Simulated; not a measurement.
# RbGe2: a trial structure relaxed, part 4 of 4

Where does this trial cell of RbGe2 go when cell and atoms are let free?

DFT PBE, scalar-relativistic, plane waves, PAW. The steps go on from the part before.

**5. Full relaxation**

The end of the coarse run is made exact in the group found at a tolerance of 0.06 Å and reduced to its primitive cell.

input.yaml reads:

```yaml
crystal:
  lattice:
    - [3.5894252584, 0.0, 0.0]
    - [0.0, 3.5894252584, 0.0]
    - [0.0, 0.0, 13.1220334238]
  atoms:
    - { symbol: Rb, position: [0.5, 0.5, 0.2024799387] }
    - { symbol: Rb, position: [0.5, 0.5, 0.7975200613] }
    - { symbol: Ge, position: [0.0, 0.0, 0.5993130322] }
    - { symbol: Ge, position: [0.5, 0.5, 0.5] }
    - { symbol: Ge, position: [0.0, 0.0, 0.4006869678] }
    - { symbol: Ge, position: [0.0, 0.0, 0.0] }
basis:
  ecutwfc: 420
kpoints:
  mp_grid: { grid: [10, 10, 4] }
hamiltonian:
  xc: pbe
scf:
  occupations: { method: gaussian, width: 0.1 }
output:
  forces: true
  stress: true
  eigenvalues: true
relax:
  adjacent_minimum: "off"
  f_tol: 0.01
  max_steps: 80
  cell: { stress_tol: 0.05 }
```

Run with:

```sh
dft run input.yaml --threads 1 --pin off --max-ram 2048MiB --backend cpu --events-out ev --progress --plain --runs-dir out
```

The log of the run:

```text
Warning: RAYON_NUM_THREADS=1 ignored (pool sized by the plan → 1); use --threads N
Engine: dft, aarch64-unknown-linux-gnu
Pseudopotentials: kind: paw
Pseudopotential: Rb, paw, valence charge 9, recommended cutoff 420 eV (normal), Rb.paw
Pseudopotential: Ge, paw, valence charge 14, recommended cutoff 420 eV (normal), Ge.paw
Functional definition: PBE
  parameter kappa = 0.804
  parameter beta = 0.06672455060314922
  exchange = pbe_x(kappa = kappa, mu = beta*pi^2/3)
  correlation = pbe_c(beta = beta)
Crystal: 6 atoms, lattice volume = 169.064 Å³
Basis set: ecut = 420 eV, 3279 PW (Γ), exchange–correlation on 48×48×180 points (8 copies of the dense FFT grid, shifted against one another)
Bands: 45, of which v1, the nominal top of the filled ones, is band 37 counted from 1 (36 counted from 0)
Symmetry: 16 space group operations
Space group: P4/mmm (ITA 123), of the structure as read, at distance tolerance 5.5e-5 Å
k-points: 63 of 400
Non-local potential: Rb, projectors of the file, l = 0: 3, l = 1: 2, l = 2: 2
Non-local potential: Ge, projectors of the file, l = 0: 2, l = 1: 2, l = 2: 3, l = 3: 1
PAW form: soft (Blöchl's): semilocal exchange-correlation on the pseudo side does not see the compensation charge
PAW one-centre angular grid: Rb, 110 points (default); XC on 64 Gauss nodes
PAW one-centre angular grid: Ge, 590 points (default); XC on 64 Gauss nodes
Initial density: superposition of atomic densities (neutral atoms: chi_scale 0, normalization atom), corrected by the library's trained network
Initial wavefunctions: pseudopotential atomic-orbital guess
Functional: x = pbe(κ = 0.804, μ = 0.2195149727645171), c = pbe(β = 0.06672455060314922)
SCF iter   1: F=—  HF=-23713.576373 eV  |F-HF|=—  |Δ(HF+E_count)|=         —  Δρ=2.93e-3  dr2=2.70e-1  ethr=1.77e-3  ⟨swp⟩=7.3  Hψ=11191  notcnv=0
preconditioner: auto → Kerker (q_TF=auto, 2.377 Å⁻¹)  [metal: Δε(μ)=0.015 eV  Ē_g=9.990 eV  σ=0.100 eV  W_gap=0.08  n_scr=36 (ndim 8)  ℏωp=15.6 eV  f_vac=0.000  D(μ)=3.68/eV (n_scr^D=20)]
SCF iter   2: F=—  HF=-23713.565795 eV  |F-HF|=—  |Δ(HF+E_count)|=   1.06e-2  Δρ=1.18e-3  dr2=4.38e-2  ethr=3.65e-4  ⟨swp⟩=1.0  Hψ=3341  notcnv=0
SCF iter   3: F=—  HF=-23713.564352 eV  |F-HF|=—  |Δ(HF+E_count)|=   1.44e-3  Δρ=4.75e-4  dr2=1.74e-3  ethr=5.92e-5  ⟨swp⟩=1.0  Hψ=2687  notcnv=0
SCF iter   4: F=—  HF=-23713.564278 eV  |F-HF|=—  |Δ(HF+E_count)|=   7.43e-5  Δρ=2.61e-4  dr2=4.06e-4  ethr=2.35e-6  ⟨swp⟩=2.0  Hψ=3394  notcnv=0
SCF iter   5: F=—  HF=-23713.564231 eV  |F-HF|=—  |Δ(HF+E_count)|=   4.71e-5  Δρ=9.70e-5  dr2=1.29e-4  ethr=5.49e-7  ⟨swp⟩=2.0  Hψ=3955  notcnv=0
SCF iter   6: F=—  HF=-23713.564229 eV  |F-HF|=—  |Δ(HF+E_count)|=   1.14e-6  Δρ=3.91e-5  dr2=5.55e-6  ethr=1.75e-7  ⟨swp⟩=1.0  Hψ=2687  notcnv=0
SCF iter   7: F=—  HF=-23713.564328 eV  |F-HF|=—  |Δ(HF+E_count)|=   9.90e-5  Δρ=1.44e-5  dr2=6.15e-7  ethr=7.50e-9  ⟨swp⟩=2.0  Hψ=4755  notcnv=0
SCF iter   8: F=—  HF=-23713.564329 eV  |F-HF|=—  |Δ(HF+E_count)|=   1.44e-7  Δρ=8.33e-6  dr2=3.19e-7  ethr=1.35e-10  ⟨swp⟩=10.1  Hψ=13220  notcnv=0
SCF iter   9: F=-23713.564328 eV  HF=-23713.564329 eV  |F-HF|=3.43e-8  |Δ(HF+E_count)|=   8.38e-8  Δρ=3.16e-6  dr2=4.88e-8  ethr=1.35e-10  ⟨swp⟩=2.8  Hψ=10413  notcnv=0
SCF 1 converged in 9 iterations: F = -23713.564328 eV  dr2 = 4.88e-8
relax step   1: F+E_penalty+E_count = -23713.56432849 eV  Δ(F+E_penalty+E_count) = +0.000e0 eV  max|allowed force component| = 3.647e-1 eV/Å  Δτ_max = 0.0000 Å  P = +0.062 GPa  Ω = 169.064 Å³  (9 SCF iters, dr2 threshold 1.00e-7 eV, accepted)
Crystal: 6 atoms, lattice volume = 170.512 Å³
Basis set: ecut = 420 eV, 3299 PW (Γ), exchange–correlation on 48×48×180 points (8 copies of the dense FFT grid, shifted against one another)
Initial density: handed on by an earlier stage of this run
Initial wavefunctions: those handed on with the density
iter 1 solved again at ethr=2.98e-4 eV; its pass at ethr=3.10e-3 eV (dr2=2.21e-1 eV) is discarded
SCF iter   1: F=—  HF=-23713.592715 eV  |F-HF|=—  |Δ(HF+E_count)|=         —  Δρ=2.88e-3  dr2=2.25e-1  ethr=2.98e-4  ⟨swp⟩=1.0  Hψ=12553  notcnv=0
preconditioner: auto → Kerker (q_TF=auto, 2.374 Å⁻¹)  [metal: Δε(μ)=0.001 eV  Ē_g=10.008 eV  σ=0.100 eV  W_gap=0.01  n_scr=36 (ndim 8)  ℏωp=15.6 eV  f_vac=0.000  D(μ)=4.45/eV (n_scr^D=28)]
SCF iter   2: F=—  HF=-23713.585667 eV  |F-HF|=—  |Δ(HF+E_count)|=   7.05e-3  Δρ=1.17e-3  dr2=2.39e-2  ethr=2.98e-4  ⟨swp⟩=1.0  Hψ=2835  notcnv=0
SCF iter   3: F=—  HF=-23713.584525 eV  |F-HF|=—  |Δ(HF+E_count)|=   1.14e-3  Δρ=5.11e-4  dr2=2.17e-3  ethr=3.23e-5  ⟨swp⟩=1.0  Hψ=2835  notcnv=0
SCF iter   4: F=—  HF=-23713.584305 eV  |F-HF|=—  |Δ(HF+E_count)|=   2.20e-4  Δρ=2.42e-4  dr2=3.11e-4  ethr=2.94e-6  ⟨swp⟩=2.3  Hψ=5004  notcnv=0
SCF iter   5: F=—  HF=-23713.584248 eV  |F-HF|=—  |Δ(HF+E_count)|=   5.74e-5  Δρ=1.09e-4  dr2=6.88e-5  ethr=4.20e-7  ⟨swp⟩=2.2  Hψ=4464  notcnv=0
SCF iter   6: F=—  HF=-23713.584242 eV  |F-HF|=—  |Δ(HF+E_count)|=   5.91e-6  Δρ=2.86e-5  dr2=3.09e-6  ethr=9.30e-8  ⟨swp⟩=2.0  Hψ=3272  notcnv=0
SCF iter   7: F=—  HF=-23713.584242 eV  |F-HF|=—  |Δ(HF+E_count)|=   1.89e-7  Δρ=1.68e-5  dr2=5.25e-7  ethr=8.11e-10  ⟨swp⟩=7.4  Hψ=13460  notcnv=0
SCF iter   8: F=-23713.584241 eV  HF=-23713.584241 eV  |F-HF|=1.28e-7  |Δ(HF+E_count)|=   4.39e-7  Δρ=6.48e-6  dr2=2.02e-7  ethr=7.09e-10  ⟨swp⟩=4.1  Hψ=8537  notcnv=0
SCF 2 converged in 8 iterations: F = -23713.584241 eV  dr2 = 2.02e-7
relax step   2: F+E_penalty+E_count = -23713.58424123 eV  Δ(F+E_penalty+E_count) = -1.991e-2 eV  max|allowed force component| = 1.003e-2 eV/Å  Δτ_max = 0.0379 Å  P = +0.251 GPa  Ω = 170.512 Å³  energy of the carried Pulay correction = -1.359e-4 eV  (8 SCF iters, dr2 threshold 6.00e-7 eV, accepted)
Crystal: 6 atoms, lattice volume = 172.396 Å³
Basis set: ecut = 420 eV, 3355 PW (Γ), exchange–correlation on 48×48×180 points (8 copies of the dense FFT grid, shifted against one another)
iter 1 solved again at ethr=7.24e-5 eV; its pass at ethr=3.10e-3 eV (dr2=5.36e-2 eV) is discarded
SCF iter   1: F=—  HF=-23713.588380 eV  |F-HF|=—  |Δ(HF+E_count)|=         —  Δρ=1.23e-3  dr2=5.39e-2  ethr=7.24e-5  ⟨swp⟩=1.0  Hψ=11897  notcnv=0
preconditioner: auto → Kerker (q_TF=auto, 2.370 Å⁻¹)  [metal: Δε(μ)=0.007 eV  Ē_g=9.980 eV  σ=0.100 eV  W_gap=0.04  n_scr=36 (ndim 8)  ℏωp=15.5 eV  f_vac=0.000  D(μ)=4.71/eV (n_scr^D=28)]
SCF iter   2: F=—  HF=-23713.586642 eV  |F-HF|=—  |Δ(HF+E_count)|=   1.74e-3  Δρ=4.13e-4  dr2=5.79e-3  ethr=7.24e-5  ⟨swp⟩=1.0  Hψ=2835  notcnv=0
SCF iter   3: F=—  HF=-23713.586343 eV  |F-HF|=—  |Δ(HF+E_count)|=   2.99e-4  Δρ=2.11e-4  dr2=6.77e-4  ethr=7.83e-6  ⟨swp⟩=1.0  Hψ=2835  notcnv=0
SCF iter   4: F=—  HF=-23713.586269 eV  |F-HF|=—  |Δ(HF+E_count)|=   7.37e-5  Δρ=1.21e-4  dr2=1.07e-4  ethr=9.15e-7  ⟨swp⟩=2.1  Hψ=3900  notcnv=0
SCF iter   5: F=—  HF=-23713.586255 eV  |F-HF|=—  |Δ(HF+E_count)|=   1.37e-5  Δρ=5.21e-5  dr2=1.28e-5  ethr=1.45e-7  ⟨swp⟩=2.3  Hψ=4875  notcnv=0
SCF iter   6: F=—  HF=-23713.586254 eV  |F-HF|=—  |Δ(HF+E_count)|=   1.56e-6  Δρ=1.49e-5  dr2=8.77e-7  ethr=1.73e-8  ⟨swp⟩=2.0  Hψ=3842  notcnv=0
SCF iter   7: F=-23713.586254 eV  HF=-23713.586254 eV  |F-HF|=3.29e-7  |Δ(HF+E_count)|=   6.36e-8  Δρ=8.92e-6  dr2=2.84e-7  ethr=4.15e-10  ⟨swp⟩=7.1  Hψ=12417  notcnv=0
SCF 3 converged in 7 iterations: F = -23713.586254 eV  dr2 = 2.84e-7
relax step   3: F+E_penalty+E_count = -23713.58625363 eV  Δ(F+E_penalty+E_count) = -2.012e-3 eV  max|allowed force component| = 8.256e-3 eV/Å  Δτ_max = 0.0050 Å  P = -0.005 GPa  Ω = 172.396 Å³  energy of the carried Pulay correction = -3.111e-4 eV  (7 SCF iters, dr2 threshold 3.07e-7 eV, accepted)
Basis set: ecut = 420 eV, 3355 PW (Γ), exchange–correlation on 50×50×180 points (8 copies of the dense FFT grid, shifted against one another)
Initial wavefunctions: pseudopotential atomic-orbital guess (no wavefunctions were taken with the density)
iter 1 solved again at ethr=1.98e-7 eV; its pass at ethr=3.10e-3 eV (dr2=1.47e-4 eV) is discarded
SCF iter   1: F=—  HF=-23713.574177 eV  |F-HF|=—  |Δ(HF+E_count)|=         —  Δρ=7.11e-4  dr2=2.36e-5  ethr=1.98e-7  ⟨swp⟩=3.2  Hψ=18123  notcnv=0
preconditioner: auto → Kerker (q_TF=auto, 2.370 Å⁻¹)  [metal: Δε(μ)=0.019 eV  Ē_g=9.989 eV  σ=0.100 eV  W_gap=0.11  n_scr=36 (ndim 8)  ℏωp=15.5 eV  f_vac=0.000  D(μ)=4.62/eV (n_scr^D=28)]
SCF iter   2: F=—  HF=-23713.583629 eV  |F-HF|=—  |Δ(HF+E_count)|=   9.45e-3  Δρ=3.60e-4  dr2=4.77e-6  ethr=3.19e-8  ⟨swp⟩=2.0  Hψ=3939  notcnv=0
SCF iter   3: F=—  HF=-23713.586549 eV  |F-HF|=—  |Δ(HF+E_count)|=   2.92e-3  Δρ=3.85e-5  dr2=3.93e-7  ethr=6.44e-9  ⟨swp⟩=2.0  Hψ=3801  notcnv=0
SCF iter   4: F=—  HF=-23713.586581 eV  |F-HF|=—  |Δ(HF+E_count)|=   3.21e-5  Δρ=5.68e-6  dr2=7.12e-8  ethr=5.31e-10  ⟨swp⟩=2.0  Hψ=4934  notcnv=0
SCF iter   5: F=—  HF=-23713.586581 eV  |F-HF|=—  |Δ(HF+E_count)|=   2.36e-7  Δρ=2.50e-6  dr2=3.25e-8  ethr=9.63e-11  ⟨swp⟩=2.0  Hψ=4517  notcnv=0
SCF iter   6: F=—  HF=-23713.586581 eV  |F-HF|=—  |Δ(HF+E_count)|=   3.27e-8  Δρ=1.04e-6  dr2=8.35e-9  ethr=4.39e-11  ⟨swp⟩=2.0  Hψ=3276  notcnv=0
SCF iter   7: F=—  HF=-23713.586581 eV  |F-HF|=—  |Δ(HF+E_count)|=  2.18e-10  Δρ=4.42e-7  dr2=5.15e-10  ethr=1.13e-11  ⟨swp⟩=2.0  Hψ=3319  notcnv=0
SCF iter   8: F=—  HF=-23713.586581 eV  |F-HF|=—  |Δ(HF+E_count)|=  5.78e-10  Δρ=1.33e-7  dr2=1.13e-10  ethr=1.00e-12  ⟨swp⟩=2.0  Hψ=4999  notcnv=0
SCF iter   9: F=-23713.586581 eV  HF=-23713.586581 eV  |F-HF|=7.28e-12  |Δ(HF+E_count)|=  3.27e-11  Δρ=7.45e-8  dr2=1.71e-11  ethr=1.00e-12  ⟨swp⟩=4.3  Hψ=8686  notcnv=0
SCF 4 converged in 9 iterations: F = -23713.586581 eV  dr2 = 1.71e-11
relax step   4: F+E_penalty+E_count = -23713.58658101 eV  Δ(F+E_penalty+E_count) = -3.274e-4 eV  max|allowed force component| = 8.283e-3 eV/Å  Δτ_max = 0.0000 Å  P = -0.005 GPa  Ω = 172.396 Å³  stress off target by 2.71e-2 GPa  SCF on the basis re-selected at this cell (its energy is not comparable with the rows above)  (9 SCF iters)
basis re-selected at this cell: Δ(F+E_penalty+E_count) = -3.274e-4 eV, ΔP = +0.000 GPa vs the last step (what re-selecting the basis moved, of the pressure what is left beyond the Pulay correction that the steps carried, after the strain that the cell walked since its last selection, with what the two solves' SCF thresholds leave and, on support functions, any second-order correction that the steps lacked; it is no measure of the basis error at this ecutwfc). The dense FFT grid was sized anew with the basis: this SCF ran on 25×25×90 points, the steps before it on 24×24×90, so part of this shift can come from that change (see relax.cell in the input reference). This SCF's stress stands 2.71e-2 GPa from its target on what of the cell is left free (relax.cell.stress_tol is 5.00e-2 GPa) and its largest allowed force component is 8.28e-3 eV/Å (relax.f_tol is 1.00e-2 eV/Å): within both
SCF converged after 9 iterations
Free energy (F): -23713.586581 eV
Harris-Foulkes:  -23713.586581 eV  (|F-HF|=7.28e-12)
Internal energy: -23713.563435 eV  (E = F + TS)
E sigma→0 (E₀):  -23713.575008 eV
Entropy (-TS):   -0.023146 eV (-3.858 meV/atom)
Fermi energy:    7.067739 eV
--- Per-component energies (eV) ---
  E_band       = -783.097074
  E_kinetic    = 825.441746
  E_local      = -14156.306944  (includes V_loc(G=0)·N_el)
  E_nonlocal   = 2008.898916
  E_hartree    = 6186.434293
  E_xc         = -561.935419
  E_vxc        = -529.807139  (∫ρ·V_xc dr)
  E_paw        = -13303.737207  (= ΣΔE_a)
  E_vpaw       = -1304.193529  (= ΣTr[D̂ρ^β])
  E_aug_tail   = 0.001080  (compensation charges beyond the density's cutoff)
  E_ewald      = -4712.359901
  E_smearing   = -0.023146  (= −TS)
  E_closure    = -0.000000  (closes the sum)
  Σ components = -23713.586581   (vs F -23713.586581, Δ=0.00e0)
--- Forces (eV/Å), atoms counted from 1 ---
  atom   1  Rb     0.00000000     0.00000000    -0.00697102
  atom   2  Rb    -0.00000000     0.00000000     0.00697102
  atom   3  Ge     0.00000000     0.00000000     0.00828264
  atom   4  Ge     0.00000000     0.00000000    -0.00000000
  atom   5  Ge    -0.00000000     0.00000000    -0.00828264
  atom   6  Ge    -0.00000000     0.00000000     0.00000000
  max |Σ_I F_I| component: 8.17e-29 eV/Å
--- Stress (GPa, compression-positive) ---
       -0.020905       0.000000      -0.000000
        0.000000      -0.020905      -0.000000
       -0.000000      -0.000000       0.027124
  P = ⅓ Tr σ = -0.0049 GPa (-0.049 kbar)
--- Band table (eV; the first three rows and the last of 63) ---
  k-point 0: bands = ["-20.6746", "-20.6741", "-17.5073", "-17.4845", "-17.4650", "-17.4275", "-17.4275", "-17.4067", "-17.3989", "-17.3935", "-17.3935", "-17.3902", "-17.3728", "-17.3339", "-17.3095", "-17.3095", "-17.2610", "-17.0940", "-17.0835", "-17.0068", "-17.0068", "-16.9823", "-5.3805", "-4.8263", "-4.6628", "-4.4217", "-4.4217", "-4.4198", "-4.4198", "-0.9063", "-0.8126", "2.7454", "5.3265", "5.5706", "5.9170", "5.9170", "7.9496", "8.8780", "9.8531", "9.8531", "9.9652", "9.9652", "10.4471", "10.5675", "10.7127"]
  k-point 1: bands = ["-20.6746", "-20.6741", "-17.5073", "-17.4845", "-17.4650", "-17.4275", "-17.4275", "-17.4067", "-17.3989", "-17.3935", "-17.3935", "-17.3902", "-17.3728", "-17.3339", "-17.3095", "-17.3095", "-17.2610", "-17.0940", "-17.0835", "-17.0068", "-17.0068", "-16.9823", "-5.3736", "-4.8695", "-4.6234", "-4.4217", "-4.4217", "-4.4198", "-4.4198", "-1.0198", "-0.6929", "2.7232", "5.1413", "5.9170", "5.9170", "5.9239", "7.5196", "9.3092", "9.8041", "9.8041", "10.0214", "10.0214", "10.4660", "10.4758", "10.6633"]
  k-point 2: bands = ["-20.6746", "-20.6741", "-17.5073", "-17.4845", "-17.4650", "-17.4275", "-17.4275", "-17.4067", "-17.3989", "-17.3935", "-17.3935", "-17.3902", "-17.3728", "-17.3339", "-17.3095", "-17.3095", "-17.2610", "-17.0939", "-17.0835", "-17.0068", "-17.0068", "-16.9823", "-5.3664", "-4.9030", "-4.5942", "-4.4216", "-4.4216", "-4.4199", "-4.4199", "-1.0801", "-0.6262", "2.7010", "5.0540", "5.9171", "5.9171", "6.2759", "7.0988", "9.7375", "9.7729", "9.7729", "10.0598", "10.0598", "10.2805", "10.5349", "10.5853"]
  k-point 62: bands = ["-20.5166", "-20.5162", "-17.4581", "-17.4470", "-17.4357", "-17.4357", "-17.4248", "-17.4182", "-17.4024", "-17.3996", "-17.3994", "-17.3994", "-17.3867", "-17.3784", "-17.3089", "-17.3089", "-17.2515", "-17.0910", "-17.0741", "-17.0104", "-17.0104", "-16.9752", "-5.1749", "-5.1749", "-5.1698", "-5.1698", "-4.5089", "-4.4975", "-1.4967", "-0.0150", "0.9748", "1.4766", "2.2501", "2.2501", "5.8163", "6.0723", "6.0723", "6.4747", "6.4747", "7.0155", "7.6355", "8.9656", "10.1183", "10.1183", "10.9726"]
--- Relaxed structure (3 steps of the walk, 3 accepted, 1 SCFs on fresh bases) ---
  F+E_penalty+E_count = -23713.58658101 eV   max|allowed force component| = 8.283e-3 eV/Å   (the final SCF, on the basis selected at the relaxed cell)
  cell:  # Å, volume = 172.3962 Å³
    - [3.6328234849595695, 5.000825901140269e-34, 0.0]
    - [5.000825901140269e-34, 3.6328234849595695, 0.0]
    - [0.0, 0.0, 13.062884804567066]
  atoms:
    - { symbol: Rb, position: [0.49999999999999994, 0.49999999999999994, 0.2028987003155853] }
    - { symbol: Rb, position: [0.49999999999999994, 0.49999999999999994, 0.7971012996844147] }
    - { symbol: Ge, position: [-7.545327703805714e-36, 2.5151092346019047e-36, 0.596249791956246] }
    - { symbol: Ge, position: [0.49999999999999994, 0.49999999999999994, 0.5] }
    - { symbol: Ge, position: [-1.0898806683274921e-35, -2.5151092346019047e-36, 0.4037502080437541] }
    - { symbol: Ge, position: [4.191848724336508e-36, -2.5151092346019047e-36, -5.508303667423171e-21] }
```

Run time: 1.8 min. Hardware: 1 thread of Arm Neoverse V2, shared host; peak memory 0.62 GiB.

The steps of the relaxation:

| step | E - E(step 1) (eV/cell) | largest force component (eV/Å) | pressure (GPa) | volume (Å³) |
| --- | --- | --- | --- | --- |
| 1 | 0.0000 | 0.3647 | 0.06 | 169.06 |
| 2 | -0.0199 | 0.0100 | 0.25 | 170.51 |
| 3 | -0.0219 | 0.0083 | -0.01 | 172.40 |
| 4 | -0.0223 | 0.0083 | 0.00 | 172.40 |

Step 1 is the start. Step 4 repeats the geometry before it on a plane-wave basis chosen anew for that cell, so its energy need not be comparable with the rows above.

|  | before | after | change |
| --- | --- | --- | --- |
| a (Å) | 3.589 | 3.633 | +1.2 % |
| b (Å) | 3.589 | 3.633 | +1.2 % |
| c (Å) | 13.122 | 13.063 | -0.5 % |
| volume (Å³/atom) | 28.18 | 28.73 | +2.0 % |
| shortest distance (Å) | 2.606 | 2.515 | -3.5 % |
| space group (0.01 Å) | P4/mmm | P4/mmm | same |

Forces and stress were held to the start's 16 operations: a distortion of lower symmetry was not tested.

**6. What came out**

What follows sums up all 4 parts. Changes of volume or cell count from the first structure of part 1.

| quantity | value |
| --- | --- |
| symmetry at the end (tolerance 0.05 Å) | space group P4/mmm (No. 123) |
| conventional cell | a = 3.633 Å, b = 3.633 Å, c = 13.063 Å, α = 90.00°, β = 90.00°, γ = 90.00° |
| volume | 28.73 Å³/atom |
| energy over the elements | +0.17 eV/atom |
| gap on the mesh | none (metal) |

In words: The space group P4/mmm (No. 123) is kept, and the volume per atom shrinks by 31.4 % from the first guess. With a positive formation energy it can't be a ground state. No finished test with a distortion of lower symmetry is shown, so the end may be a saddle point.
